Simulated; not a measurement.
**Cl2FHHfS: geometry optimisation**

Aim: relax Cl2FHHfS at this level.

The runs use an electronic-structure code; RKS PBE-D4/def2-SVP.

## 1. Where the work starts

SMILES `[F][Hf]([SH])([Cl])[Cl]`, 6 atoms, charge 0, spin multiplicity 1.

Atoms are counted from 1 here; the program's logs count them from 0.

Bond lengths: F1–Hf2 1.905 Å, Hf2–S3 2.436 Å, Hf2–Cl4 2.347 Å, Hf2–Cl5 2.350 Å, S3–H6 1.367 Å. Angles: F1–Hf2–S3 107.4°, F1–Hf2–Cl4 113.4°, F1–Hf2–Cl5 108.5°, S3–Hf2–Cl4 107.2°, S3–Hf2–Cl5 109.0°, Cl4–Hf2–Cl5 111.2°, Hf2–S3–H6 91.6°.

Geometry (Å):

```csv
atom,x (Å),y (Å),z (Å)
F1,0.6264,-1.8248,-0.4698
Hf2,-0.1908,-0.1044,-0.4644
S3,-0.0702,0.7527,1.8132
Cl4,-2.4574,-0.1474,-1.0710
Cl5,1.0410,1.3087,-1.8815
H6,1.0508,0.0152,2.0734
```

## 2. Relaxation

Input file input.yaml:

```yaml
crystal:
  periodic: [false, false, false]
  atoms:
    - { symbol: F, position_ang: [0.626442, -1.824764, -0.469811] }
    - { symbol: Hf, position_ang: [-0.190797, -0.104441, -0.464356] }
    - { symbol: S, position_ang: [-0.070158, 0.752731, 1.813156] }
    - { symbol: Cl, position_ang: [-2.457366, -0.147388, -1.070961] }
    - { symbol: Cl, position_ang: [1.041033, 1.308667, -1.881462] }
    - { symbol: H, position_ang: [1.050846, 0.015185, 2.073445] }
basis:
  gaussian: { orbitals: def2-SVP }
hamiltonian:
  xc: pbe
  dispersion: d4
output:
  forces: true
relax:
  f_tol: 0.003
  max_steps: 120
```

Command:

```
> dft run input.yaml --threads 1 --pin off --max-ram 2560MiB --backend cpu --events-out ev --progress --plain --runs-dir out
```

Log:

```text
Warning: RAYON_NUM_THREADS=1 ignored (pool sized by the plan → 1); use --threads N
The last accepted step is kept in <dir> (removed where the run ends without a failure and the disk answers)
Engine: dft, x86_64-unknown-linux-gnu
Functional definition: PBE
  parameter kappa = 0.804
  parameter beta = 0.06672455060314922
  exchange = pbe_x(kappa = kappa, mu = beta*pi^2/3)
  correlation = pbe_c(beta = beta)
1115 factors; their error is unknown
mean field evaluation 1: about -39895.7519 eV, gradient 3.9e1 eV
mean field evaluation 2: about -39860.4705 eV, gradient 1.5e2 eV
mean field evaluation 4: about -39898.4687 eV, gradient 6.5e0 eV
mean field evaluation 8: about -39898.5510 eV, gradient 7.1e-2 eV
mean field evaluation 16: about -39898.4521 eV, gradient 9.0e-5 eV
mean field -39898.45211616 eV, -1466.2410711267 hartree, gradient 1.2e-5 eV, S^2 0.000000; 0 other end points of the search recorded, 0 dependent functions left out
the calculation of the forces begins
reference -39898.45218882 eV, -1466.2410737967 hartree; 36, 36 occupied and 69, 69 virtual orbitals, 1115 factors
relax step   1: F+E_penalty+E_count = -39898.63318032 eV  Δ(F+E_penalty+E_count) = +0.000e0 eV  max|allowed force component| = 1.367e-2 eV/Å  Δτ_max = 0.0000 Å  (28 SCF iters, accepted)
these checks for a lower state are left out or cut short: starts, cluster_reference, orbital_swaps, neighbouring_geometries, increment
1115 factors; their error is unknown
mean field -39898.45216251 eV, -1466.2410728300 hartree, gradient 9.8e-6 eV, S^2 0.000000; 0 other end points of the search recorded, 0 dependent functions left out
the calculation of the forces begins
reference -39898.45223517 eV, -1466.2410755002 hartree; 36, 36 occupied and 69, 69 virtual orbitals, 1115 factors
relax step   2: F+E_penalty+E_count = -39898.63337051 eV  Δ(F+E_penalty+E_count) = -1.902e-4 eV  max|allowed force component| = 1.293e-2 eV/Å  Δτ_max = 0.0119 Å  (30 SCF iters, accepted)
these checks for a lower state are left out or cut short: starts, cluster_reference, orbital_swaps, neighbouring_geometries, increment
1115 factors; their error is unknown
mean field evaluation 32: about -39898.4522 eV, gradient 9.5e-6 eV
mean field -39898.45223803 eV, -1466.2410756054 hartree, gradient 9.5e-6 eV, S^2 0.000000; 0 other end points of the search recorded, 0 dependent functions left out
the calculation of the forces begins
reference -39898.45231068 eV, -1466.2410782753 hartree; 36, 36 occupied and 69, 69 virtual orbitals, 1115 factors
relax step   3: F+E_penalty+E_count = -39898.63339607 eV  Δ(F+E_penalty+E_count) = -2.556e-5 eV  max|allowed force component| = 2.025e-3 eV/Å  Δτ_max = 0.0037 Å  (31 SCF iters, accepted)
these checks for a lower state are left out or cut short: starts, cluster_reference, orbital_swaps, neighbouring_geometries, increment
1115 factors; their error is unknown
mean field -39898.45229855 eV, -1466.2410778294 hartree, gradient 9.6e-6 eV, S^2 0.000000; 0 other end points of the search recorded, 0 dependent functions left out
the calculation of the forces begins
reference -39898.45237119 eV, -1466.2410804989 hartree; 36, 36 occupied and 69, 69 virtual orbitals, 1115 factors
relax step   4: F+E_penalty+E_count = -39898.63342772 eV  Δ(F+E_penalty+E_count) = -3.164e-5 eV  max|allowed force component| = 8.473e-3 eV/Å  Δτ_max = 0.0073 Å  (31 SCF iters, accepted)
these checks for a lower state are left out or cut short: starts, cluster_reference, orbital_swaps, neighbouring_geometries, increment
1115 factors; their error is unknown
mean field -39898.45236091 eV, -1466.2410801213 hartree, gradient 8.7e-6 eV, S^2 0.000000; 0 other end points of the search recorded, 0 dependent functions left out
the calculation of the forces begins
reference -39898.45243353 eV, -1466.2410827898 hartree; 36, 36 occupied and 69, 69 virtual orbitals, 1115 factors
relax step   5: F+E_penalty+E_count = -39898.63348661 eV  Δ(F+E_penalty+E_count) = -5.890e-5 eV  max|allowed force component| = 1.404e-2 eV/Å  Δτ_max = 0.0195 Å  (31 SCF iters, accepted)
these checks for a lower state are left out or cut short: starts, cluster_reference, orbital_swaps, neighbouring_geometries, increment
1115 factors; their error is unknown
mean field -39898.45236768 eV, -1466.2410803700 hartree, gradient 9.6e-6 eV, S^2 0.000000; 0 other end points of the search recorded, 0 dependent functions left out
the calculation of the forces begins
reference -39898.45244028 eV, -1466.2410830379 hartree; 36, 36 occupied and 69, 69 virtual orbitals, 1115 factors
relax step   6: F+E_penalty+E_count = -39898.63353129 eV  Δ(F+E_penalty+E_count) = -4.467e-5 eV  max|allowed force component| = 2.445e-2 eV/Å  Δτ_max = 0.0156 Å  (31 SCF iters, accepted)
these checks for a lower state are left out or cut short: starts, cluster_reference, orbital_swaps, neighbouring_geometries, increment
1115 factors; their error is unknown
mean field -39898.45235950 eV, -1466.2410800691 hartree, gradient 9.6e-6 eV, S^2 0.000000; 0 other end points of the search recorded, 0 dependent functions left out
the calculation of the forces begins
reference -39898.45243208 eV, -1466.2410827366 hartree; 36, 36 occupied and 69, 69 virtual orbitals, 1115 factors
relax step   7: F+E_penalty+E_count = -39898.63356693 eV  Δ(F+E_penalty+E_count) = -3.564e-5 eV  max|allowed force component| = 2.527e-2 eV/Å  Δτ_max = 0.0116 Å  (30 SCF iters, accepted)
these checks for a lower state are left out or cut short: starts, cluster_reference, orbital_swaps, neighbouring_geometries, increment
1115 factors; their error is unknown
mean field evaluation 64: about -39898.4524 eV, gradient 8.4e-5 eV
mean field -39898.45235186 eV, -1466.2410797886 hartree, gradient 9.5e-6 eV, S^2 0.000000; 0 other end points of the search recorded, 0 dependent functions left out
the calculation of the forces begins
reference -39898.45242444 eV, -1466.2410824558 hartree; 36, 36 occupied and 69, 69 virtual orbitals, 1115 factors
relax step   8: F+E_penalty+E_count = -39898.63359089 eV  Δ(F+E_penalty+E_count) = -2.397e-5 eV  max|allowed force component| = 1.700e-2 eV/Å  Δτ_max = 0.0104 Å  (31 SCF iters, accepted)
these checks for a lower state are left out or cut short: starts, cluster_reference, orbital_swaps, neighbouring_geometries, increment
1115 factors; their error is unknown
mean field -39898.45236519 eV, -1466.2410802784 hartree, gradient 9.5e-6 eV, S^2 0.000000; 0 other end points of the search recorded, 0 dependent functions left out
the calculation of the forces begins
reference -39898.45243776 eV, -1466.2410829454 hartree; 36, 36 occupied and 69, 69 virtual orbitals, 1115 factors
relax step   9: F+E_penalty+E_count = -39898.63359645 eV  Δ(F+E_penalty+E_count) = -5.555e-6 eV  max|allowed force component| = 6.452e-3 eV/Å  Δτ_max = 0.0071 Å  (31 SCF iters, accepted)
these checks for a lower state are left out or cut short: starts, cluster_reference, orbital_swaps, neighbouring_geometries, increment
1115 factors; their error is unknown
mean field -39898.45234545 eV, -1466.2410795529 hartree, gradient 9.4e-6 eV, S^2 0.000000; 0 other end points of the search recorded, 0 dependent functions left out
the calculation of the forces begins
reference -39898.45241801 eV, -1466.2410822196 hartree; 36, 36 occupied and 69, 69 virtual orbitals, 1115 factors
relax step  10: F+E_penalty+E_count = -39898.63359521 eV  Δ(F+E_penalty+E_count) = +1.242e-6 eV  max|allowed force component| = 6.566e-3 eV/Å  Δτ_max = 0.0052 Å  (31 SCF iters, rejected (line search))
these checks for a lower state are left out or cut short: starts, cluster_reference, orbital_swaps, neighbouring_geometries, increment
1115 factors; their error is unknown
mean field -39898.45235904 eV, -1466.2410800523 hartree, gradient 9.3e-6 eV, S^2 0.000000; 0 other end points of the search recorded, 0 dependent functions left out
the calculation of the forces begins
reference -39898.45243161 eV, -1466.2410827193 hartree; 36, 36 occupied and 69, 69 virtual orbitals, 1115 factors
relax step  11: F+E_penalty+E_count = -39898.63360137 eV  Δ(F+E_penalty+E_count) = -4.916e-6 eV  max|allowed force component| = 5.635e-4 eV/Å  Δτ_max = 0.0017 Å  (33 SCF iters, accepted)
1115 factors; their error is unknown
mean field evaluation 96: about -39895.7516 eV, gradient 3.9e1 eV
mean field -39898.45235904 eV, -1466.2410800523 hartree, gradient 9.3e-6 eV, S^2 0.000000; 1 other end points of the search recorded, 0 dependent functions left out
the calculation of the forces begins
reference -39898.45243161 eV, -1466.2410827193 hartree; 36, 36 occupied and 69, 69 virtual orbitals, 1115 factors
Total energy: -39898.63367394 eV, -1466.2477432520 hartree
Atom 0 at     0.611622    -1.837420    -0.472637 Å, force    -0.000086     0.000075     0.000130 eV/Å
Atom 1 at    -0.199856    -0.113784    -0.459733 Å, force    -0.000142     0.000196     0.000146 eV/Å
Atom 2 at    -0.097863     0.713672     1.828213 Å, force    -0.000015    -0.000341    -0.000563 eV/Å
Atom 3 at    -2.461173    -0.137932    -1.082438 Å, force     0.000039    -0.000031     0.000038 eV/Å
Atom 4 at     1.055858     1.302853    -1.851912 Å, force     0.000042     0.000072    -0.000118 eV/Å
Atom 5 at     1.091411     0.072601     2.038517 Å, force     0.000163     0.000029     0.000368 eV/Å
Dipole moment:     0.128589    -0.082572     0.114339 e Å
```

It took 2 min on 1 thread of Intel Xeon at 2.50GHz (Skylake/Cascade Lake), shared host; peak memory 0.22 GiB.

The steps of the relaxation:

```csv
step,energy from step 1 (eV),largest force component (eV/Å)
1,0.0000,0.0137
2,-0.0002,0.0129
3,-0.0002,0.0020
4,-0.0002,0.0085
5,-0.0003,0.0140
6,-0.0004,0.0245
7,-0.0004,0.0253
8,-0.0004,0.0170
9,-0.0004,0.0065
10,-0.0004,0.0066
11,-0.0004,0.0006
```

Close pairs (by a distance rule), those that changed most:

```csv
bond,before (Å),after (Å),change (Å)
Hf2–S3,2.436,2.435,-0.001
Hf2–Cl4,2.347,2.346,-0.001
F1–Hf2,1.905,1.905,+0.001
S3–H6,1.367,1.367,+0.000
Hf2–Cl5,2.350,2.350,-0.000
```

## 3. Summary of results

```
             quantity      value
        energy gained  0.0004 eV
root mean square move    0.042 Å
        dipole moment     0.92 D
```

In words: Bond lengths: F1–Hf2 1.905 Å, Hf2–S3 2.435 Å, Hf2–Cl4 2.346 Å, Hf2–Cl5 2.350 Å, S3–H6 1.367 Å. Angles: F1–Hf2–S3 107.2°, F1–Hf2–Cl4 113.5°, F1–Hf2–Cl5 108.3°, S3–Hf2–Cl4 107.1°, S3–Hf2–Cl5 109.2°, Cl4–Hf2–Cl5 111.4°, Hf2–S3–H6 91.2°. No frequencies were computed here.
